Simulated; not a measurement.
**Ho4Pt: one candidate of a structure search**

Where does this trial cell of Ho4Pt go when cell and atoms are let free?

Program: an electronic-structure code. Level of theory: DFT PBE, scalar-relativistic, plane waves, PAW; 4f electrons in the core of a trivalent norm-conserving potential. These are calculated values, not measurements.

1 further run of the same task is left out (it didn't finish).

**1. Starting point**

It takes space group Im-3m (No. 229, cubic). The conventional cell has a = 6.492 Å, b = 6.492 Å, c = 6.492 Å, α = 90.00°, β = 90.00°, γ = 90.00°. Around Ho (site symmetry -3m) lie 2 Pt at 2.81 Å. Around Pt (site symmetry m-3m) lie 8 Ho at 2.81 Å.

As a file:

```cif
data_structure
_symmetry_space_group_name_H-M 'P 1'
_symmetry_Int_Tables_number 1
_cell_length_a 5.6223
_cell_length_b 5.6223
_cell_length_c 5.6223
_cell_angle_alpha 109.471
_cell_angle_beta 109.471
_cell_angle_gamma 109.471
_cell_volume 136.81
loop_
_atom_site_label
_atom_site_type_symbol
_atom_site_fract_x
_atom_site_fract_y
_atom_site_fract_z
_atom_site_occupancy
Ho1 Ho 0.50000 0.50000 0.50000 1
Ho2 Ho 0.00000 0.00000 0.50000 1
Ho3 Ho 0.00000 0.50000 0.00000 1
Ho4 Ho 0.50000 0.00000 0.00000 1
Pt1 Pt 0.00000 0.00000 0.00000 1
```

The cell is invented: random cell by space group and Wyckoff sites (Im-3m, No. 229). The dimensions are guesses.

**2. The guess as it stands, on a coarse mesh**

File input.yaml:

```yaml
crystal:
  lattice:
    - [-3.24605517, 3.24605517, 3.24605517]
    - [3.24605517, -3.24605517, 3.24605517]
    - [3.24605517, 3.24605517, -3.24605517]
  atoms:
    - { symbol: Ho, position: [0.5, 0.5, 0.5] }
    - { symbol: Ho, position: [0.0, 0.0, 0.5] }
    - { symbol: Ho, position: [0.0, 0.5, 0.0] }
    - { symbol: Ho, position: [0.5, 0.0, 0.0] }
    - { symbol: Pt, position: [0.0, 0.0, 0.0] }
basis:
  ecutwfc: 690
kpoints:
  mp_grid: { grid: [4, 4, 4] }
hamiltonian:
  xc: pbe
  pseudopotentials:
    kind: paw
    paw: { Ho: "pseudopotentials/pbe/nc/lanthanide_3plus/Ho.nc.paw" }
scf:
  occupations: { method: gaussian, width: 0.1 }
  lower_state_search: "off"
output:
  forces: true
  stress: true
  eigenvalues: true
```

Run with:

```console
dft run input.yaml --threads 1 --pin off --max-ram 2560MiB --backend cpu --events-out ev --progress --plain --runs-dir out
```

The program printed (excerpt; [...] marks lines left out):

```text
Warning: RAYON_NUM_THREADS=1 ignored (pool sized by the plan → 1); use --threads N
Ho: read from a norm-conserving record beside PAW files; such a site has no one-centre terms, and under a hybrid no exact exchange with its core (scaled_semilocal), whatever hamiltonian.pseudopotentials.frozen_core_exchange says
[...]
Pseudopotentials: kind: paw
Pseudopotential: Ho, nc, valence charge 11, recommended cutoff 680.284656 eV (normal), <dir>
Pseudopotential: Pt, paw, valence charge 18, recommended cutoff 420 eV (normal), Pt.paw
Functional definition: PBE
[...]
Crystal: 5 atoms, lattice volume = 136.813 Å³
Basis set: ecut = 690 eV, 5481 PW (Γ), exchange–correlation on 100×100×100 points (8 copies of the dense FFT grid, shifted against one another)
Bands: 38, of which v1, the nominal top of the filled ones, is band 31 counted from 1 (30 counted from 0)
Symmetry: 48 space group operations
Space group: Im-3m (ITA 229), of the structure as read, at distance tolerance 5.2e-5 Å
k-points: 8 of 64
[...]
SCF iter   1: F=—  HF=-17342.221696 eV  |F-HF|=—  |Δ(HF+E_count)|=         —  Δρ=2.10e-1  dr2=1.41e2  ethr=3.10e-3  ⟨swp⟩=7.5  Hψ=1143  notcnv=0  defer=2
[...]
SCF iter  10: F=-17329.059706 eV  HF=-17329.059706 eV  |F-HF|=4.21e-9  |Δ(HF+E_count)|=   5.79e-7  Δρ=3.35e-6  dr2=1.21e-8  ethr=1.61e-10  ⟨swp⟩=12.0  Hψ=2156  notcnv=0
[...]
SCF converged after 10 iterations
Free energy (F): -17329.059706 eV
[...]
E sigma→0 (E₀):  -17329.043550 eV
Entropy (-TS):   -0.032312 eV (-6.462 meV/atom)
Fermi energy:    12.055824 eV
[...]
--- Forces (eV/Å), atoms counted from 1 ---
  atom   1  Ho     0.00000000    -0.00000000    -0.00000000
  atom   2  Ho     0.00000000    -0.00000000    -0.00000000
  atom   3  Ho     0.00000000    -0.00000000    -0.00000000
  atom   4  Ho     0.00000000    -0.00000000    -0.00000000
  atom   5  Pt    -0.00000000     0.00000000     0.00000000
[...]
--- Stress (GPa, compression-positive) ---
        6.977478      -0.000000      -0.000000
       -0.000000       6.977478      -0.000000
        0.000000      -0.000000       6.977478
  P = ⅓ Tr σ = 6.9775 GPa (69.775 kbar)
--- Band table (eV; the first three rows and the last of 8) ---
[...]
```

Run time: 11 s. Hardware: 1 thread of Arm Neoverse N1, shared host; peak memory 0.44 GiB.

The probe gives pressure 7.0 GPa, largest force 0.00 eV/Å, gap on this mesh none (metal). A guess like this is first relaxed loosely on the coarse mesh.

**3. Rough relaxation on the coarse mesh**

input.yaml, as its differences from that of step 2:

```diff
@@ -27 +27,6 @@
   eigenvalues: true
+relax:
+  adjacent_minimum: "off"
+  f_tol: 0.04
+  max_steps: 70
+  cell: { stress_tol: 0.4 }
```

Run with:

```console
dft run input.yaml --threads 1 --pin off --max-ram 2560MiB --backend cpu --events-out ev --progress --plain --runs-dir out
```

The program printed:

```text
Warning: RAYON_NUM_THREADS=1 ignored (pool sized by the plan → 1); use --threads N
Ho: read from a norm-conserving record beside PAW files; such a site has no one-centre terms, and under a hybrid no exact exchange with its core (scaled_semilocal), whatever hamiltonian.pseudopotentials.frozen_core_exchange says
Engine: dft, aarch64-unknown-linux-gnu
[... 4 set-up lines as earlier in the session ...]
  parameter kappa = 0.804
  parameter beta = 0.06672455060314922
  exchange = pbe_x(kappa = kappa, mu = beta*pi^2/3)
  correlation = pbe_c(beta = beta)
Crystal: 5 atoms, lattice volume = 136.813 Å³
Basis set: ecut = 690 eV, 5481 PW (Γ), exchange–correlation on 100×100×100 points (8 copies of the dense FFT grid, shifted against one another)
Bands: 38, of which v1, the nominal top of the filled ones, is band 31 counted from 1 (30 counted from 0)
[... 2 set-up lines as earlier in the session ...]
k-points: 8 of 64
Non-local potential: Ho, projectors of the file, l = 0: 2, l = 1: 2, l = 2: 2, l = 3: 1
Non-local potential: Pt, projectors of the file, l = 0: 3, l = 1: 2, l = 2: 2, l = 3: 1
PAW form: soft (Blöchl's): semilocal exchange-correlation on the pseudo side does not see the compensation charge
PAW one-centre angular grid: Pt, 590 points (default); XC on 64 Gauss nodes
Initial density: superposition of atomic densities (chi_scale 0.1, normalization cell, long waves kept (reshape's long-wave potential 0.00 eV rms))
Initial wavefunctions: pseudopotential atomic-orbital guess
Functional: x = pbe(κ = 0.804, μ = 0.2195149727645171), c = pbe(β = 0.06672455060314922)
SCF iter   1: F=—  HF=-17342.221695 eV  |F-HF|=—  |Δ(HF+E_count)|=         —  Δρ=2.10e-1  dr2=1.41e2  ethr=3.10e-3  ⟨swp⟩=7.5  Hψ=1143  notcnv=0  defer=2
preconditioner: auto → Kerker (q_TF=auto, 2.391 Å⁻¹)  [metal: Δε(μ)=0.042 eV  Ē_g=2.982 eV  σ=0.100 eV  W_gap=0.23  n_scr=42 (ndim 8)  ℏωp=14.9 eV  f_vac=0.000  D(μ)=8.59/eV (n_scr^D=86)]
SCF iter   2: F=—  HF=-17332.803349 eV  |F-HF|=—  |Δ(HF+E_count)|=    9.42e0  Δρ=1.02e-1  dr2=3.04e1  ethr=3.10e-3  ⟨swp⟩=3.9  Hψ=795  notcnv=0  defer=12
SCF iter   3: F=—  HF=-17329.519591 eV  |F-HF|=—  |Δ(HF+E_count)|=    3.28e0  Δρ=2.67e-2  dr2=2.84e0  ethr=3.10e-3  ⟨swp⟩=4.0  Hψ=850  notcnv=0  defer=13
SCF iter   4: F=—  HF=-17329.198421 eV  |F-HF|=—  |Δ(HF+E_count)|=   3.21e-1  Δρ=1.30e-2  dr2=7.43e-1  ethr=3.10e-3  ⟨swp⟩=2.0  Hψ=417  notcnv=0  defer=12
SCF iter   5: F=—  HF=-17329.067107 eV  |F-HF|=—  |Δ(HF+E_count)|=   1.31e-1  Δρ=2.82e-3  dr2=4.00e-2  ethr=1.20e-3  ⟨swp⟩=2.9  Hψ=425  notcnv=0  defer=11
SCF iter   6: F=—  HF=-17329.059786 eV  |F-HF|=—  |Δ(HF+E_count)|=   7.32e-3  Δρ=3.49e-4  dr2=1.75e-4  ethr=6.45e-5  ⟨swp⟩=3.0  Hψ=549  notcnv=0  defer=10
SCF iter   7: F=—  HF=-17329.059913 eV  |F-HF|=—  |Δ(HF+E_count)|=   1.26e-4  Δρ=2.33e-4  dr2=1.99e-4  ethr=2.82e-7  ⟨swp⟩=3.1  Hψ=592  notcnv=0  defer=10
SCF iter   8: F=—  HF=-17329.059887 eV  |F-HF|=—  |Δ(HF+E_count)|=   2.60e-5  Δρ=8.79e-5  dr2=3.52e-5  ethr=2.82e-7  ⟨swp⟩=1.9  Hψ=328  notcnv=0  defer=10
SCF iter   9: F=—  HF=-17329.059707 eV  |F-HF|=—  |Δ(HF+E_count)|=   1.80e-4  Δρ=2.61e-5  dr2=3.30e-6  ethr=5.67e-8  ⟨swp⟩=2.0  Hψ=384  notcnv=0  defer=10
SCF iter  10: F=-17329.059706 eV  HF=-17329.059706 eV  |F-HF|=4.19e-9  |Δ(HF+E_count)|=   5.74e-7  Δρ=3.35e-6  dr2=1.21e-8  ethr=1.61e-10  ⟨swp⟩=12.1  Hψ=2166  notcnv=0
SCF 1 converged in 10 iterations: F = -17329.059706 eV  dr2 = 1.21e-8
relax step   1: F+E_penalty+E_count = -17329.05970621 eV  Δ(F+E_penalty+E_count) = +0.000e0 eV  max|allowed force component| = 5.764e-29 eV/Å  Δτ_max = 0.0000 Å  P = +6.977 GPa  Ω = 136.813 Å³  (10 SCF iters, dr2 threshold 1.00e-7 eV, accepted)
Crystal: 5 atoms, lattice volume = 157.813 Å³
Basis set: ecut = 690 eV, 6531 PW (Γ), exchange–correlation on 100×100×100 points (8 copies of the dense FFT grid, shifted against one another)
Initial density: handed on by an earlier stage of this run
Initial wavefunctions: those handed on with the density
iter 1 solved again at ethr=2.41e-3 eV; its pass at ethr=3.10e-3 eV (dr2=1.49e0 eV) is discarded
SCF iter   1: F=—  HF=-17329.555642 eV  |F-HF|=—  |Δ(HF+E_count)|=         —  Δρ=1.96e-2  dr2=1.51e0  ethr=2.41e-3  ⟨swp⟩=1.0  Hψ=1799  notcnv=0
preconditioner: auto → Kerker (q_TF=auto, 2.335 Å⁻¹)  [metal: Δε(μ)=0.046 eV  Ē_g=4.001 eV  σ=0.100 eV  W_gap=0.25  n_scr=42 (ndim 8)  ℏωp=13.9 eV  f_vac=0.000  D(μ)=10.07/eV (n_scr^D=86)]
SCF iter   2: F=—  HF=-17329.315515 eV  |F-HF|=—  |Δ(HF+E_count)|=   2.40e-1  Δρ=6.28e-3  dr2=3.85e-2  ethr=2.41e-3  ⟨swp⟩=2.8  Hψ=442  notcnv=0
SCF iter   3: F=—  HF=-17329.309111 eV  |F-HF|=—  |Δ(HF+E_count)|=   6.40e-3  Δρ=3.21e-3  dr2=1.30e-2  ethr=6.20e-5  ⟨swp⟩=2.2  Hψ=521  notcnv=0  defer=2
SCF iter   4: F=—  HF=-17329.306925 eV  |F-HF|=—  |Δ(HF+E_count)|=   2.19e-3  Δρ=4.99e-4  dr2=4.49e-4  ethr=2.09e-5  ⟨swp⟩=2.1  Hψ=528  notcnv=0  defer=2
SCF iter   5: F=—  HF=-17329.306717 eV  |F-HF|=—  |Δ(HF+E_count)|=   2.08e-4  Δρ=2.25e-4  dr2=6.82e-5  ethr=7.25e-7  ⟨swp⟩=2.4  Hψ=384  notcnv=0  defer=2
SCF iter   6: F=—  HF=-17329.306697 eV  |F-HF|=—  |Δ(HF+E_count)|=   2.02e-5  Δρ=3.84e-5  dr2=3.50e-6  ethr=1.10e-7  ⟨swp⟩=2.1  Hψ=532  notcnv=0  defer=2
SCF iter   7: F=—  HF=-17329.306696 eV  |F-HF|=—  |Δ(HF+E_count)|=   4.70e-7  Δρ=1.37e-5  dr2=5.47e-7  ethr=8.06e-10  ⟨swp⟩=12.0  Hψ=1662  notcnv=0
SCF iter   8: F=-17329.306696 eV  HF=-17329.306696 eV  |F-HF|=1.57e-9  |Δ(HF+E_count)|=   5.47e-8  Δρ=1.95e-6  dr2=8.14e-9  ethr=8.06e-10  ⟨swp⟩=5.1  Hψ=1043  notcnv=0
SCF 2 converged in 8 iterations: F = -17329.306696 eV  dr2 = 8.14e-9
relax step   2: F+E_penalty+E_count = -17329.30669604 eV  Δ(F+E_penalty+E_count) = -2.470e-1 eV  max|allowed force component| = 8.246e-29 eV/Å  Δτ_max = 0.0000 Å  P = -2.126 GPa  Ω = 157.813 Å³  energy of the carried Pulay correction = -9.911e-4 eV  (8 SCF iters, dr2 threshold 5.00e-7 eV, accepted)
Crystal: 5 atoms, lattice volume = 152.354 Å³
Basis set: ecut = 690 eV, 6339 PW (Γ), exchange–correlation on 100×100×100 points (8 copies of the dense FFT grid, shifted against one another)
iter 1 solved again at ethr=1.46e-4 eV; its pass at ethr=3.10e-3 eV (dr2=9.05e-2 eV) is discarded
SCF iter   1: F=—  HF=-17329.364994 eV  |F-HF|=—  |Δ(HF+E_count)|=         —  Δρ=5.01e-3  dr2=9.04e-2  ethr=1.46e-4  ⟨swp⟩=2.0  Hψ=1629  notcnv=0
preconditioner: auto → Kerker (q_TF=auto, 2.349 Å⁻¹)  [metal: Δε(μ)=0.055 eV  Ē_g=3.721 eV  σ=0.100 eV  W_gap=0.30  n_scr=42 (ndim 8)  ℏωp=14.1 eV  f_vac=0.000  D(μ)=7.88/eV (n_scr^D=78)]
SCF iter   2: F=—  HF=-17329.350734 eV  |F-HF|=—  |Δ(HF+E_count)|=   1.43e-2  Δρ=1.55e-3  dr2=2.41e-3  ethr=1.46e-4  ⟨swp⟩=2.0  Hψ=360  notcnv=0
SCF iter   3: F=—  HF=-17329.350485 eV  |F-HF|=—  |Δ(HF+E_count)|=   2.49e-4  Δρ=7.58e-4  dr2=6.88e-4  ethr=3.89e-6  ⟨swp⟩=2.0  Hψ=476  notcnv=0
SCF iter   4: F=—  HF=-17329.350368 eV  |F-HF|=—  |Δ(HF+E_count)|=   1.17e-4  Δρ=9.43e-5  dr2=2.30e-5  ethr=1.11e-6  ⟨swp⟩=2.0  Hψ=538  notcnv=0
SCF iter   5: F=—  HF=-17329.350199 eV  |F-HF|=—  |Δ(HF+E_count)|=   1.69e-4  Δρ=2.91e-5  dr2=2.58e-6  ethr=3.71e-8  ⟨swp⟩=2.5  Hψ=465  notcnv=0
SCF iter   6: F=-17329.350199 eV  HF=-17329.350199 eV  |F-HF|=1.41e-7  |Δ(HF+E_count)|=   2.57e-7  Δρ=6.97e-6  dr2=1.82e-7  ethr=8.06e-10  ⟨swp⟩=9.2  Hψ=1614  notcnv=0
SCF 3 converged in 6 iterations: F = -17329.350199 eV  dr2 = 1.82e-7
relax step   3: F+E_penalty+E_count = -17329.35019894 eV  Δ(F+E_penalty+E_count) = -4.350e-2 eV  max|allowed force component| = 5.206e-30 eV/Å  Δτ_max = 0.0000 Å  P = -0.353 GPa  Ω = 152.354 Å³  energy of the carried Pulay correction = -7.472e-4 eV  (6 SCF iters, dr2 threshold 5.00e-7 eV, accepted)
Initial wavefunctions: pseudopotential atomic-orbital guess (no wavefunctions were taken with the density)
iter 1 solved again at ethr=1.91e-6 eV; its pass at ethr=3.10e-3 eV (dr2=1.18e-3 eV) is discarded
SCF iter   1: F=—  HF=-17329.352798 eV  |F-HF|=—  |Δ(HF+E_count)|=         —  Δρ=1.46e-4  dr2=1.89e-6  ethr=1.91e-6  ⟨swp⟩=4.0  Hψ=2069  notcnv=0
eigensolver tolerance schedule: the retry pair's looser diagonalisation over-reported the residual by 624.74 of it (diagonalisation noise at 0.63 of the residual, at the tolerance the schedule requests for it); recorded, not acted on — ethr = c·dr2/N_el stays at c = 1.0e-1
preconditioner: auto → Kerker (q_TF=auto, 2.349 Å⁻¹)  [metal: Δε(μ)=0.058 eV  Ē_g=3.794 eV  σ=0.100 eV  W_gap=0.32  n_scr=42 (ndim 8)  ℏωp=14.1 eV  f_vac=0.000  D(μ)=8.16/eV (n_scr^D=78)]
SCF iter   2: F=—  HF=-17329.352732 eV  |F-HF|=—  |Δ(HF+E_count)|=   6.60e-5  Δρ=7.47e-5  dr2=5.02e-7  ethr=3.05e-9  ⟨swp⟩=3.2  Hψ=715  notcnv=0
SCF iter   3: F=—  HF=-17329.352749 eV  |F-HF|=—  |Δ(HF+E_count)|=   1.69e-5  Δρ=3.97e-6  dr2=2.77e-8  ethr=8.10e-10  ⟨swp⟩=2.1  Hψ=535  notcnv=0
SCF iter   4: F=-17329.352749 eV  HF=-17329.352749 eV  |F-HF|=1.72e-9  |Δ(HF+E_count)|=   3.50e-9  Δρ=1.40e-6  dr2=2.81e-9  ethr=5.16e-12  ⟨swp⟩=13.1  Hψ=1797  notcnv=0
SCF 4 converged in 4 iterations: F = -17329.352749 eV  dr2 = 2.81e-9
relax step   4: F+E_penalty+E_count = -17329.35274876 eV  Δ(F+E_penalty+E_count) = -2.550e-3 eV  max|allowed force component| = 1.346e-29 eV/Å  Δτ_max = 0.0000 Å  P = -0.306 GPa  Ω = 152.354 Å³  stress off target by 3.06e-1 GPa  SCF on the basis re-selected at this cell (its energy is not comparable with the rows above)  (4 SCF iters)
basis re-selected at this cell: Δ(F+E_penalty+E_count) = -2.550e-3 eV, ΔP = +0.047 GPa vs the last step (what re-selecting the basis moved, of the pressure what is left beyond the Pulay correction that the steps carried, after the strain that the cell walked since its last selection, with what the two solves' SCF thresholds leave and, on support functions, any second-order correction that the steps lacked; it is no measure of the basis error at this ecutwfc). This SCF's stress stands 3.06e-1 GPa from its target on what of the cell is left free (relax.cell.stress_tol is 4.00e-1 GPa) and its largest allowed force component is 1.35e-29 eV/Å (relax.f_tol is 4.00e-2 eV/Å): within both
SCF converged after 4 iterations
Free energy (F): -17329.352749 eV
Harris-Foulkes:  -17329.352749 eV  (|F-HF|=1.72e-9)
Internal energy: -17329.311925 eV  (E = F + TS)
E sigma→0 (E₀):  -17329.332337 eV
Entropy (-TS):   -0.040824 eV (-8.165 meV/atom)
Fermi energy:    10.627303 eV
--- Per-component energies (eV) ---
  E_band       = -904.681412
  E_kinetic    = 1818.512989
  E_local      = -5632.506708  (includes V_loc(G=0)·N_el)
  E_nonlocal   = 255.422935
  E_hartree    = 2030.926203
  E_xc         = -1467.655110
  E_vxc        = -1117.727934  (∫ρ·V_xc dr)
  E_paw        = -9454.270425  (= ΣΔE_a)
  E_vpaw       = -290.235836  (= ΣTr[D̂ρ^β])
  E_aug_tail   = 0.000046  (compensation charges beyond the density's cutoff)
  E_ewald      = -4879.741856
  E_smearing   = -0.040824  (= −TS)
  E_closure    = 0.000000  (closes the sum)
  Σ components = -17329.352749   (vs F -17329.352749, Δ=0.00e0)
--- Forces (eV/Å), atoms counted from 1 ---
  atom   1  Ho     0.00000000     0.00000000     0.00000000
  atom   2  Ho     0.00000000    -0.00000000    -0.00000000
  atom   3  Ho     0.00000000    -0.00000000     0.00000000
  atom   4  Ho     0.00000000    -0.00000000    -0.00000000
  atom   5  Pt    -0.00000000     0.00000000     0.00000000
  max |Σ_I F_I| component: 2.13e-29 eV/Å
--- Stress (GPa, compression-positive) ---
       -0.305953       0.000000      -0.000000
       -0.000000      -0.305953      -0.000000
       -0.000000       0.000000      -0.305953
  P = ⅓ Tr σ = -0.3060 GPa (-3.060 kbar)
--- Band table (eV; the first three rows and the last of 8) ---
  k-point 0: bands = ["-88.3626", "-42.5601", "-42.5601", "-42.5601", "-39.0184", "-38.9592", "-38.9592", "-38.9592", "-14.0795", "-14.0795", "-14.0795", "-14.0379", "-14.0379", "-14.0379", "-13.5985", "-13.5985", "-13.5985", "-13.5393", "-13.5393", "-13.4538", "4.2413", "6.1313", "6.1313", "6.1313", "6.2754", "6.2754", "7.5746", "9.3630", "9.3630", "11.0927", "11.0927", "11.0927", "11.3239", "11.3239", "12.6418", "12.6418", "12.6418", "13.6905"]
  k-point 1: bands = ["-88.3626", "-42.5608", "-42.5604", "-42.5601", "-39.0091", "-38.9672", "-38.9593", "-38.9586", "-14.0694", "-14.0658", "-14.0012", "-14.0011", "-13.9892", "-13.9613", "-13.6805", "-13.6673", "-13.6191", "-13.5897", "-13.5857", "-13.5034", "4.7671", "6.2141", "6.3058", "6.4676", "6.4822", "6.5118", "7.9062", "9.4777", "9.5444", "10.3131", "10.7619", "10.9912", "10.9981", "11.3055", "11.8956", "12.1315", "12.4201", "12.7185"]
  k-point 2: bands = ["-88.3626", "-42.5615", "-42.5608", "-42.5601", "-38.9887", "-38.9862", "-38.9594", "-38.9581", "-14.0724", "-14.0632", "-13.8729", "-13.8600", "-13.8409", "-13.8168", "-13.8055", "-13.8047", "-13.7726", "-13.7724", "-13.5565", "-13.5492", "5.3801", "6.2992", "6.6076", "6.7329", "7.0377", "7.1846", "7.5041", "9.1279", "9.5596", "9.8945", "10.3705", "10.8196", "10.9117", "11.2621", "11.4576", "11.7250", "12.4852", "12.5376"]
  k-point 7: bands = ["-88.3626", "-42.5615", "-42.5615", "-42.5615", "-38.9860", "-38.9860", "-38.9860", "-38.9303", "-14.1488", "-14.1488", "-14.1208", "-14.0052", "-14.0052", "-14.0052", "-13.5827", "-13.5827", "-13.5827", "-13.5354", "-13.5354", "-13.5354", "6.9510", "6.9510", "7.1591", "7.1591", "7.1591", "7.4152", "7.8763", "7.8763", "7.8763", "9.8136", "9.8136", "9.8136", "10.6635", "10.6635", "10.6635", "10.8274", "10.8274", "12.9462"]
--- Relaxed structure (3 steps of the walk, 3 accepted, 1 SCFs on fresh bases) ---
  F+E_penalty+E_count = -17329.35274876 eV   max|allowed force component| = 1.346e-29 eV/Å   (the final SCF, on the basis selected at the relaxed cell)
  cell:  # Å, volume = 152.3538 Å³
    - [-3.3645820320166115, 3.3645820320166115, 3.3645820320166115]
    - [3.3645820320166115, -3.3645820320166115, 3.3645820320166115]
    - [3.3645820320166115, 3.3645820320166115, -3.3645820320166115]
  atoms:
    - { symbol: Ho, position: [0.5, 0.5, 0.5] }
    - { symbol: Ho, position: [0.0, 0.0, 0.5] }
    - { symbol: Ho, position: [0.0, 0.5, 0.0] }
    - { symbol: Ho, position: [0.5, 0.0, 0.0] }
    - { symbol: Pt, position: [-8.899709848678618e-35, 5.933139899127815e-35, 1.5228392407751847e-34] }
```

Wall time 43 s (1 thread of Arm Neoverse N1, shared host); peak memory 0.46 GiB.

The steps of the relaxation:

| step | energy from step 1 (eV/cell) | largest force component (eV/Å) | pressure (GPa) | volume (Å³) |
| --- | --- | --- | --- | --- |
| 1 | 0.0000 | 0.0000 | 6.98 | 136.81 |
| 2 | -0.2470 | 0.0000 | -2.13 | 157.81 |
| 3 | -0.2905 | 0.0000 | -0.35 | 152.35 |
| 4 | -0.2930 | 0.0000 | -0.31 | 152.35 |

Step 1 is the start. Step 4 repeats the geometry before it on a plane-wave basis chosen anew for that cell, so its energy need not be comparable with the rows above.

Lengths and angles in the start's conventional setting:

|  | before | after | change |
| --- | --- | --- | --- |
| a (Å) | 6.492 | 6.729 | +3.7 % |
| b (Å) | 6.492 | 6.729 | +3.7 % |
| c (Å) | 6.492 | 6.729 | +3.7 % |
| volume (Å³/atom) | 27.36 | 30.47 | +11.4 % |
| shortest distance (Å) | 2.811 | 2.914 | +3.7 % |
| space group (0.01 Å) | Im-3m | Im-3m | same |

Forces and stress were held to the start's 48 operations: a distortion of lower symmetry was not tested.

[end of part 1 of 2]
